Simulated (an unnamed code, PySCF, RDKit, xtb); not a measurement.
**Isomers of TaH2Cl3O2, a sample narrowed down**

Which of a sample of isomers of TaH2Cl3O2 is the most stable in the gas at 298.15 K, and what are its properties? The sample is small against all isomers, and the most stable one of this formula need not be in it. One structure proposed beforehand is put among the starts (marked given), to see whether the search confirms or beats it.

The funnel: GFN2-xTB relaxations, single points with a density functional, relaxations at PBE0-D4/def2-SVP, harmonic vibrations (at GFN2-xTB), and a last energy at a higher level. All values are calculated.

1 further run of the same task is left out (set aside as unsound or not needed).

### 1 Drawing up candidates

Isomers were drawn by moving bonds and hydrogen atoms under normal valences; this is a sample, not all of them. O–O, O–halogen and N–halogen bonds and N–N–N chains are not drawn. That gives 1 candidate.

```csv
label,SMILES,spin
c585,[OH][Ta]([OH])([Cl])([Cl])[Cl],singlet
```

Candidates are built by distance geometry, with a force field where one applies, in up to four conformers (letters a to d). 6 more come from a given structure, shaken or with two atoms exchanged.

### 2 First filter: tight binding

All 10 starts are relaxed the same way. One of them, c662 (given structure with two atoms exchanged), in full:

Contents of start.xyz:

```xyz
8
c662
Cl    -0.601600    -0.311900     1.719500
Cl     0.134200     2.014200    -1.768200
Cl    -0.582300     2.178300     1.447200
O      1.381300    -0.807200    -0.835700
O     -0.638000    -1.615200    -2.215400
Ta    -0.875900    -0.000600    -0.388600
H      2.032100    -0.369500    -0.216800
H     -0.757600    -1.145200     2.202100
```

Run with:

```bash
$ xtb start.xyz --gfn 2 --opt
```

Standard output, cut to the lines that bear on the results:

```text
* xtb version 6.7.1
[...]
          :  # basis functions                  50          :
[...]
          :  # electrons                        40          :
[...]
          :  Hamiltonian                  GFN2-xTB          :
[...]
          :  net charge                          0          :
          :  unpaired electrons                  0          :
[...]
   *** convergence criteria satisfied after 24 iterations ***
[...]
   *** GEOMETRY OPTIMIZATION CONVERGED AFTER 51 ITERATIONS ***
[...]
   *** convergence criteria satisfied after 3 iterations ***
[...]
         ::                     SUMMARY                     ::
         :::::::::::::::::::::::::::::::::::::::::::::::::::::
         :: total energy             -24.939936440422 Eh    ::
         :: gradient norm              0.000509929214 Eh/a0 ::
         :: HOMO-LUMO gap              3.809281223156 eV    ::
         ::.................................................::
         :: SCC energy               -25.002944488009 Eh    ::
         :: -> isotropic ES            0.117244060581 Eh    ::
         :: -> anisotropic ES         -0.012097471175 Eh    ::
         :: -> anisotropic XC         -0.014649483480 Eh    ::
         :: -> dispersion             -0.007386602994 Eh    ::
         :: repulsion energy           0.063008047587 Eh    ::
         :: add. restraining           0.000000000000 Eh    ::
         :: total charge               0.000000000000 e     ::
         :::::::::::::::::::::::::::::::::::::::::::::::::::::
[...]
        20        2.0000           -0.4298552             -11.6970 (HOMO)
        21                         -0.2898667              -7.8877 (LUMO)
[...]
     #   Z          covCN         q      C6AA      α(0)
     1  17          1.451    -0.121   102.942    15.523
     2  17          0.757    -0.275   107.706    15.875
     3  17          0.760    -0.294   108.367    15.924
     4   8          1.528    -0.599    25.232     6.776
     5   8          0.723    -0.596    26.087     6.844
     6  73          3.560     1.172   160.104    18.804
     7   1          0.808     0.339     0.615     1.231
     8   1          0.845     0.373     0.533     1.144
[...]
     #   Z sym  total        # sym  WBO       # sym  WBO       # sym  WBO
 ---------------------------------------------------------------------------
     1  17      1.308 --     8      0.851     6      0.343
     2  17      1.271 --     6      1.055
     3  17      1.253 --     6      1.038
     4   8      2.109 --     6      1.090     7      0.841
     5   8      2.243 --     6      2.023
     6  73      5.591 --     5      2.023     4      1.090     2      1.055
                             3      1.038     1      0.343
     7   1      0.885 --     4      0.841
     8   1      0.859 --     1      0.851
 ---------------------------------------------------------------------------
[...]
molecular dipole:
                 x           y           z       tot (Debye)
 q only:        0.746      -1.443       1.429
   full:        1.396      -0.289       0.892       4.274
molecular quadrupole (traceless):
[...]
          | TOTAL ENERGY              -24.939936440422 Eh   |
          | GRADIENT NORM               0.000509929214 Eh/α |
          | HOMO-LUMO GAP               3.809281223156 eV   |
           -------------------------------------------------
[...]
```

### 3 Distinct minima at GFN2-xTB

10 of the 10 relaxations converged; 5 ended on a minimum already found. 5 distinct structures remain:

```csv
label,start,SMILES after,spin,energy (kcal/mol)
c585a,given,[OH][Ta]([OH])([Cl])([Cl])[Cl],singlet,0.0
c662,altered,[O][Ta]([OH])([Cl])([Cl])[ClH] ‡,singlet,37.0
c776,altered,[O][Ta]([OH])([Cl])([Cl])[ClH] ‡,singlet,37.9
c513,altered,[OH][Cl]([Cl])[Ta]([OH])[Cl] ‡,singlet,79.0
c153,altered,[O][Ta]([OH])([Cl])([Cl])[ClH] ‡,triplet,94.1
```

‡ marks the bonded skeleton alone, with all bonds drawn single: no Lewis structure was assigned that passes a check against the bond lengths.

GFN2-xTB has no spin polarisation, so it can't rank spin states and is rough for open shells.

### 4 Single points on the low minima

A choice of the minima (the low ones first, few conformers of a pattern, up to a cap) and the lowest that fell apart get a single point at r2SCAN-D4/def2-SVP on the tight-binding geometry. The lowest singlets are also tried as triplets at the same geometry (label ending in t). The first, c585a:

Contents of input.yaml:

```yaml
crystal:
  periodic: [false, false, false]
  atoms:
    - {symbol: Cl, position_ang: [-1.977368, -0.668559, -1.289467]}
    - {symbol: Cl, position_ang: [0.285786, 1.361706, -2.107854]}
    - {symbol: Cl, position_ang: [-1.027107, 1.933897, 0.769294]}
    - {symbol: O, position_ang: [1.644078, -0.138475, -0.110276]}
    - {symbol: O, position_ang: [-0.529121, -0.916392, 1.140948]}
    - {symbol: Ta, position_ang: [-0.129833, 0.136293, -0.261371]}
    - {symbol: H, position_ang: [2.586913, -0.277384, -0.063583]}
    - {symbol: H, position_ang: [-0.761148, -1.488186, 1.866411]}
basis:
  gaussian:
    orbitals: def2-SVP
hamiltonian:
  xc: {name: r2SCAN}
  dispersion: d4
scf:
  lower_state_search: off
output:
  orbitals: {seedname: orbitals}
```

Run with:

```bash
$ dft run input.yaml --threads 2 --pin off --max-ram 5220MiB --events-out events.jsonl --progress --plain --runs-dir runs
```

Standard output, cut to the lines that bear on the results:

```text
Warning: RAYON_NUM_THREADS=2 ignored (pool sized by the plan → 2); use --threads N
Functional definition: r2SCAN
  name "r2SCAN"
[...]
1291 factors; their error is unknown
[...]
mean field -43235.35986663 eV, -1588.8701691191 hartree, gradient 1.8e-6 eV, S^2 0.000000; 0 other end points of the search recorded, 0 dependent functions left out
reference -43235.35988804 eV, -1588.8701699058 hartree; 41, 41 occupied and 83, 83 virtual orbitals, 1291 factors
Total energy: -43235.42489224 eV, -1588.8725587662 hartree
Checks for a lower state left out: stability, starts, cluster_reference, orbital_swaps, neighbouring_geometries, increment
```

It took 4.5 s on 2 threads of Arm Neoverse V1, shared host; peak memory 0.17 GiB.

Relative energies in kcal/mol, each column from its lowest structure that stays in one piece:

```csv
label,SMILES,spin,GFN2-xTB,r2SCAN-D4/def2-SVP
c585a,[OH][Ta]([OH])([Cl])([Cl])[Cl],singlet,0.0,0.0
c662,[O][Ta]([OH])([Cl])([Cl])[ClH] ‡,singlet,37.0,10.0
c776,[O][Ta]([OH])([Cl])([Cl])[ClH] ‡,singlet,37.9,12.9
c585at,[OH][Ta]([OH])([Cl])([Cl])[Cl],triplet,–,107.5
c662t,[O][Ta]([OH])([Cl])([Cl])[ClH] ‡,triplet,–,127.6
c513,[OH][Cl]([Cl])[Ta]([OH])[Cl] ‡,singlet,79.0,214.9
```

‡ marks the bonded skeleton alone, with all bonds drawn single: no Lewis structure was assigned that passes a check against the bond lengths.

### 5 Refinement at PBE0-D4/def2-SVP

3 candidates are relaxed at PBE0-D4/def2-SVP (chosen among the lowest in one piece). The first, c585a:

Changes to input.yaml since step 4:

```diff
@@ -14,8 +14,11 @@
     orbitals: def2-SVP
+magnetization:
+  spin_polarized: false
+  initial_magnetization: 0
 hamiltonian:
-  xc: {name: r2SCAN}
+  xc: pbe0
   dispersion: d4
 scf:
-  lower_state_search: off
-output:
-  orbitals: {seedname: orbitals}
+  lower_state_search: "off"
+relax:
+  f_tol: 0.006
```

Run with:

```bash
$ dft run input.yaml --threads 2 --pin off --max-ram 5220MiB --events-out events.jsonl --progress --plain --runs-dir runs
```

Standard output, cut to the lines that bear on the results:

```text
Warning: RAYON_NUM_THREADS=2 ignored (pool sized by the plan → 2); use --threads N
[...]
Functional definition: PBE0
  name "PBE0"
[...]
1253 factors; integrals over basis functions are off by at most 3.0e-4 eV
[...]
mean field -43221.56723926 eV, -1588.3632994121 hartree, gradient 2.0e-6 eV, S^2 0.000000; 0 other end points of the search recorded, 0 dependent functions left out
[...]
reference -43221.56728689 eV, -1588.3633011625 hartree; 41, 41 occupied and 83, 83 virtual orbitals, 1253 factors
relax step   1: F+E_penalty+E_count = -43221.80218984 eV  Δ(F+E_penalty+E_count) = +0.000e0 eV  max|allowed force component| = 2.572e0 eV/Å  Δτ_max = 0.0000 Å  (18 SCF iters, accepted)
[...]
relax step   6: F+E_penalty+E_count = -43222.48043402 eV  Δ(F+E_penalty+E_count) = -3.502e-2 eV  max|allowed force component| = 4.753e-1 eV/Å  Δτ_max = 0.1193 Å  (22 SCF iters, accepted)
[...]
Total energy: -43222.56844187 eV, -1588.4000929295 hartree
Atom 0 at    -1.625226    -1.000892    -1.560478 Å, force     0.000441    -0.000155     0.000534 eV/Å
Atom 1 at     0.525165     1.462409    -2.002899 Å, force     0.000022    -0.000505     0.001000 eV/Å
Atom 2 at    -0.920727     2.089312     0.896826 Å, force     0.000289    -0.000171     0.000135 eV/Å
Atom 3 at     1.596610    -0.384761     0.014906 Å, force    -0.002038     0.000533     0.000097 eV/Å
Atom 4 at    -0.661764    -0.893476     1.300249 Å, force    -0.000113    -0.002069     0.002181 eV/Å
Atom 5 at    -0.202816     0.163124    -0.159265 Å, force     0.000554     0.002610    -0.004080 eV/Å
Atom 6 at     2.263672    -0.048824    -0.598391 Å, force     0.001257    -0.000110    -0.000411 eV/Å
Atom 7 at    -0.882714    -1.443991     2.053154 Å, force    -0.000413    -0.000133     0.000543 eV/Å
Dipole moment:     0.166879    -0.431372     0.494488 e Å
Checks for a lower state left out: stability, starts, cluster_reference, orbital_swaps, neighbouring_geometries, increment
```

Run time: 77 s. Hardware: 2 threads of Arm Neoverse V1, shared host; peak memory 0.28 GiB.

Energy change by step (eV): 0.0000, -0.5004, -0.5768, -0.6075, -0.6432, -0.6782, -0.6675, -0.7022, -0.7194, -0.7198, -0.7463, -0.7581, -0.7531, -0.7632, -0.7652, -0.7658, -0.7589, -0.7661, -0.7661, -0.7660, -0.7662.

After the run. Bond lengths: Cl1–Ta6 2.311 Å, Cl2–Ta6 2.370 Å, Cl3–Ta6 2.311 Å, O4–Ta6 1.889 Å, O5–Ta6 1.859 Å, O4–H7 0.966 Å, O5–H8 0.959 Å. Some angles: Cl1–Ta6–Cl2 89.6°, Cl1–Ta6–Cl3 120.4°, Cl1–Ta6–O4 119.7°, Cl1–Ta6–O5 92.2°, Cl2–Ta6–Cl3 89.7°, Cl2–Ta6–O4 86.5°, Cl2–Ta6–O5 176.3°, Cl3–Ta6–O4 119.7°, Cl3–Ta6–O5 92.2°, O4–Ta6–O5 89.9°.

### 6 After refinement

```csv
label,spin,r2SCAN-D4/def2-SVP (kcal/mol),"PBE0-D4/def2-SVP, relaxed (kcal/mol)",time,note
c585a,singlet,0.0,0.0,77 s,
c662,singlet,10.0,12.6,90 s,fell apart ([ClH].[O][Ta]([OH])([Cl])[Cl] ‡)
c776,singlet,12.9,17.6,1.7 min,fell apart ([ClH].[O][Ta]([OH])([Cl])[Cl] ‡)
```

‡ marks the bonded skeleton alone, with all bonds drawn single: no Lewis structure was assigned that passes a check against the bond lengths.

c585a: Bond lengths: Cl1–Ta6 2.311 Å, Cl2–Ta6 2.370 Å, Cl3–Ta6 2.311 Å, O4–Ta6 1.889 Å, O5–Ta6 1.859 Å, O4–H7 0.966 Å, O5–H8 0.959 Å. Some angles: Cl1–Ta6–Cl2 89.6°, Cl1–Ta6–Cl3 120.4°, Cl1–Ta6–O4 119.7°, Cl1–Ta6–O5 92.2°, Cl2–Ta6–Cl3 89.7°, Cl2–Ta6–O4 86.5°, Cl2–Ta6–O5 176.3°, Cl3–Ta6–O4 119.7°, Cl3–Ta6–O5 92.2°, O4–Ta6–O5 89.9°.

c662: Bond lengths: Cl2–Ta6 2.305 Å, Cl3–Ta6 2.305 Å, O4–Ta6 1.864 Å, O5–Ta6 1.723 Å, O4–H7 0.978 Å, Cl1–H8 1.311 Å. Angles: Cl2–Ta6–Cl3 114.2°, Cl2–Ta6–O4 110.9°, Cl2–Ta6–O5 108.4°, Cl3–Ta6–O4 110.9°, Cl3–Ta6–O5 108.4°, O4–Ta6–O5 103.4°, Ta6–O4–H7 124.7°.

c776: Bond lengths: Cl1–Ta6 2.305 Å, Cl3–Ta6 2.330 Å, O4–Ta6 1.706 Å, O5–Ta6 1.876 Å, Cl2–H7 1.291 Å, O5–H8 0.964 Å. Angles: Cl1–Ta6–Cl3 113.0°, Cl1–Ta6–O4 107.5°, Cl1–Ta6–O5 110.1°, Cl3–Ta6–O4 107.3°, Cl3–Ta6–O5 111.2°, O4–Ta6–O5 107.5°, Ta6–O5–H8 132.0°.

### 7 Vibrations and thermal terms

The lowest few in one piece go on as finalists (c662, c776 drop out). In this search the thermal terms come from GFN2-xTB at its own nearest minimum. The first, c585a:

Contents of start.xyz:

```xyz
8
c585a
Cl    -1.625226    -1.000892    -1.560478
Cl     0.525165     1.462409    -2.002899
Cl    -0.920727     2.089312     0.896826
O      1.596610    -0.384761     0.014906
O     -0.661764    -0.893476     1.300249
Ta    -0.202816     0.163124    -0.159265
H      2.263672    -0.048824    -0.598391
H     -0.882714    -1.443991     2.053154
```

Run with:

```bash
$ xtb start.xyz --gfn 2 --ohess tight
```

Standard output, cut to the lines that bear on the results:

```text
* xtb version 6.7.1
[...]
          :  # basis functions                  50          :
[...]
          :  # electrons                        40          :
[...]
          :  Hamiltonian                  GFN2-xTB          :
[...]
          :  net charge                          0          :
          :  unpaired electrons                  0          :
[...]
   *** convergence criteria satisfied after 17 iterations ***
[...]
   *** GEOMETRY OPTIMIZATION CONVERGED AFTER 28 ITERATIONS ***
[...]
   *** convergence criteria satisfied after 3 iterations ***
[...]
         ::                     SUMMARY                     ::
         :::::::::::::::::::::::::::::::::::::::::::::::::::::
         :: total energy             -24.998804723375 Eh    ::
         :: gradient norm              0.000152486890 Eh/a0 ::
         :: HOMO-LUMO gap              3.672024689816 eV    ::
         ::.................................................::
         :: SCC energy               -25.064236381571 Eh    ::
         :: -> isotropic ES            0.098732155085 Eh    ::
         :: -> anisotropic ES         -0.004306273846 Eh    ::
         :: -> anisotropic XC         -0.002124812044 Eh    ::
         :: -> dispersion             -0.007648424248 Eh    ::
         :: repulsion energy           0.065431658196 Eh    ::
         :: add. restraining           0.000000000000 Eh    ::
         :: total charge              -0.000000000000 e     ::
         :::::::::::::::::::::::::::::::::::::::::::::::::::::
[...]
        20        2.0000           -0.4306950             -11.7198 (HOMO)
        21                         -0.2957509              -8.0478 (LUMO)
[...]
     #   Z          covCN         q      C6AA      α(0)
     1  17          0.770    -0.236   106.453    15.783
     2  17          0.785    -0.358   110.570    16.085
     3  17          0.770    -0.236   106.459    15.783
     4   8          1.528    -0.576    24.704     6.704
     5   8          1.529    -0.588    24.983     6.742
     6  73          3.712     1.283   154.276    18.388
     7   1          0.808     0.357     0.571     1.186
     8   1          0.808     0.354     0.578     1.194
[...]
          | TOTAL ENERGY              -24.998804723398 Eh   |
          | TOTAL ENTHALPY            -24.960211673775 Eh   |
          | TOTAL FREE ENERGY         -25.008992280653 Eh   |
          | GRADIENT NORM               0.000152435150 Eh/α |
[...]
```

### 8 Thermal terms of the finalists

As xtb prints them, at 298.15 K, with its own treatment of low modes:

```csv
label,SMILES,spin,lowest mode (cm⁻¹),zero-point (kcal/mol),G − E (kcal/mol)
c585a,[OH][Ta]([OH])([Cl])([Cl])[Cl] ‡,singlet,13i,17.1,-6.4
```

‡ marks the bonded skeleton alone, with all bonds drawn single: no Lewis structure was assigned that passes a check against the bond lengths.

c585a keeps an imaginary mode, a small one that points to a nearly free motion; the harmonic terms are rough for it.

### 9 Energies at the top level

Single points at CCSD(T)/def2-SVP + MP2/def2-TZVPP - MP2/def2-SVP on the refined geometries decide the order.

c585a, CCSD(T)/def2-SVP:

Contents of input.yaml:

```yaml
crystal:
  periodic: [false, false, false]
  atoms:
    - symbol: Cl
      position_ang: [-1.625226, -1.000892, -1.560478]
    - symbol: Cl
      position_ang: [0.525165, 1.462409, -2.002899]
    - symbol: Cl
      position_ang: [-0.920727, 2.089312, 0.896826]
    - symbol: O
      position_ang: [1.596610, -0.384761, 0.014906]
    - symbol: O
      position_ang: [-0.661764, -0.893476, 1.300249]
    - symbol: Ta
      position_ang: [-0.202816, 0.163124, -0.159265]
    - symbol: H
      position_ang: [2.263672, -0.048824, -0.598391]
    - symbol: H
      position_ang: [-0.882714, -1.443991, 2.053154]
basis:
  gaussian:
    orbitals: def2-SVP
magnetization:
  spin_polarized: false
  initial_magnetization: 0
correlation:
  method: ccsd_t
  frozen_orbitals: {H: 0, O: 1, Ta: 0, Cl: 5}
```

Run with:

```bash
$ dft run input.yaml --threads 2 --pin off --max-ram 5220MiB --events-out events.jsonl --progress --plain --runs-dir runs
```

Standard output, cut to the lines that bear on the results:

```text
Warning: RAYON_NUM_THREADS=2 ignored (pool sized by the plan → 2); use --threads N
Functional definition: HF
  name "HF"
[...]
1158 factors; integrals over basis functions are off by at most 6.6e-4 eV
[...]
mean field -43143.74201589 eV, -1585.5032752054 hartree, gradient 1.2e-6 eV, S^2 0.000000; 0 other end points of the search recorded, 0 dependent functions left out
17 core orbitals not correlated: weight in the atoms' cores, before any rotation towards them, 1.000 or more for the frozen orbitals, at most 0.000 for the correlated occupied ones
reference -43143.74201589 eV, -1585.5032752054 hartree; 24, 24 occupied and 83, 83 virtual orbitals, 1158 factors
second order -29.18953140 eV of doubles, -0.00000000 eV of singles
cycle   1  -28.59306304 eV  change    6.0e-1 eV  update   2.0e-1
[...]
cycle  12  -29.64835804 eV  change    9.0e-6 eV  update   6.6e-6
perturbative correction -1.01401699 eV, -0.0372644372 hartree
Total energy: -43174.40439092 eV, -1586.6300967040 hartree
```

It took 34 s on 2 threads of Arm Neoverse V1, shared host; peak memory 0.76 GiB.

### 10 c585a at MP2/def2-TZVPP

Contents of input.yaml:

```yaml
crystal:
  periodic: [false, false, false]
  atoms:
    - {symbol: Cl, position_ang: [-1.625226, -1.000892, -1.560478]}
    - {symbol: Cl, position_ang: [0.525165, 1.462409, -2.002899]}
    - {symbol: Cl, position_ang: [-0.920727, 2.089312, 0.896826]}
    - {symbol: O, position_ang: [1.596610, -0.384761, 0.014906]}
    - {symbol: O, position_ang: [-0.661764, -0.893476, 1.300249]}
    - {symbol: Ta, position_ang: [-0.202816, 0.163124, -0.159265]}
    - {symbol: H, position_ang: [2.263672, -0.048824, -0.598391]}
    - {symbol: H, position_ang: [-0.882714, -1.443991, 2.053154]}
basis:
  gaussian: {orbitals: def2-TZVPP}
correlation: {method: mp2, frozen_orbitals: {H: 0, O: 1, Ta: 0, Cl: 5}}
```

Run with:

```bash
$ dft run input.yaml --threads 2 --pin off --max-ram 5220MiB --events-out events.jsonl --progress --plain --runs-dir runs
```

Standard output:

```text
Warning: RAYON_NUM_THREADS=2 ignored (pool sized by the plan → 2); use --threads N
[... 2 set-up lines as earlier in the session ...]
  exchange = exact_x
  correlation = 0
1680 factors; integrals over basis functions are off by at most 9.6e-4 eV
mean field evaluation 1: about -43154.6308 eV, gradient 6.3e1 eV
mean field evaluation 2: about -43154.9273 eV, gradient 6.4e1 eV
mean field evaluation 4: about -43162.4611 eV, gradient 4.9e0 eV
mean field evaluation 8: about -43162.5601 eV, gradient 5.0e-1 eV
mean field evaluation 16: about -43162.5614 eV, gradient 1.6e-6 eV
mean field -43162.56135797 eV, -1586.1948732705 hartree, gradient 1.6e-6 eV, S^2 0.000000; 0 other end points of the search recorded, 0 dependent functions left out
17 core orbitals not correlated: weight in the atoms' cores, before any rotation towards them, 1.000 or more for the frozen orbitals, at most 0.000 for the correlated occupied ones
reference -43162.56135797 eV, -1586.1948732705 hartree; 24, 24 occupied and 231, 231 virtual orbitals, 1680 factors
second order -39.83877691 eV of doubles, -0.00000000 eV of singles
Total energy: -43202.40013488 eV, -1587.6589213181 hartree
```

Wall time 9.9 s (2 threads of Arm Neoverse V1, shared host); peak memory 0.77 GiB.

### 11 Free energies and the winner

Energies in kcal/mol from c585a; G adds the thermal terms to the CCSD(T)/def2-SVP + MP2/def2-TZVPP - MP2/def2-SVP energy. The columns left of the relaxed level are at the tight-binding geometries.

```csv
label,SMILES,spin,GFN2-xTB,r2SCAN-D4/def2-SVP,PBE0-D4/def2-SVP,HF/def2-SVP,MP2/def2-SVP,CCSD(T)/def2-SVP + MP2/def2-TZVPP - MP2/def2-SVP,G,share at equilibrium,T1
c585a,[OH][Ta]([OH])([Cl])([Cl])[Cl] ‡,singlet,0.0,0.0,0.0,0.0,0.0,0.0,0.0,100.0 %,0.018
```

‡ marks the bonded skeleton alone, with all bonds drawn single: no Lewis structure was assigned that passes a check against the bond lengths.

Lowest found: c585a, `[OH][Ta]([OH])([Cl])([Cl])[Cl]` ‡, a singlet. Bond lengths: Cl1–Ta6 2.311 Å, Cl2–Ta6 2.370 Å, Cl3–Ta6 2.311 Å, O4–Ta6 1.889 Å, O5–Ta6 1.859 Å, O4–H7 0.966 Å, O5–H8 0.959 Å. Some angles: Cl1–Ta6–Cl2 89.6°, Cl1–Ta6–Cl3 120.4°, Cl1–Ta6–O4 119.7°, Cl1–Ta6–O5 92.2°, Cl2–Ta6–Cl3 89.7°, Cl2–Ta6–O4 86.5°, Cl2–Ta6–O5 176.3°, Cl3–Ta6–O4 119.7°, Cl3–Ta6–O5 92.2°, O4–Ta6–O5 89.9°.

```xyz
8

Cl   -1.6252   -1.0009   -1.5605
Cl    0.5252    1.4624   -2.0029
Cl   -0.9207    2.0893    0.8968
O     1.5966   -0.3848    0.0149
O    -0.6618   -0.8935    1.3002
Ta   -0.2028    0.1631   -0.1593
H     2.2637   -0.0488   -0.5984
H    -0.8827   -1.4440    2.0532
```

‡ marks the bonded skeleton alone, with all bonds drawn single: no Lewis structure was assigned that passes a check against the bond lengths.

[end of part 1 of 2]
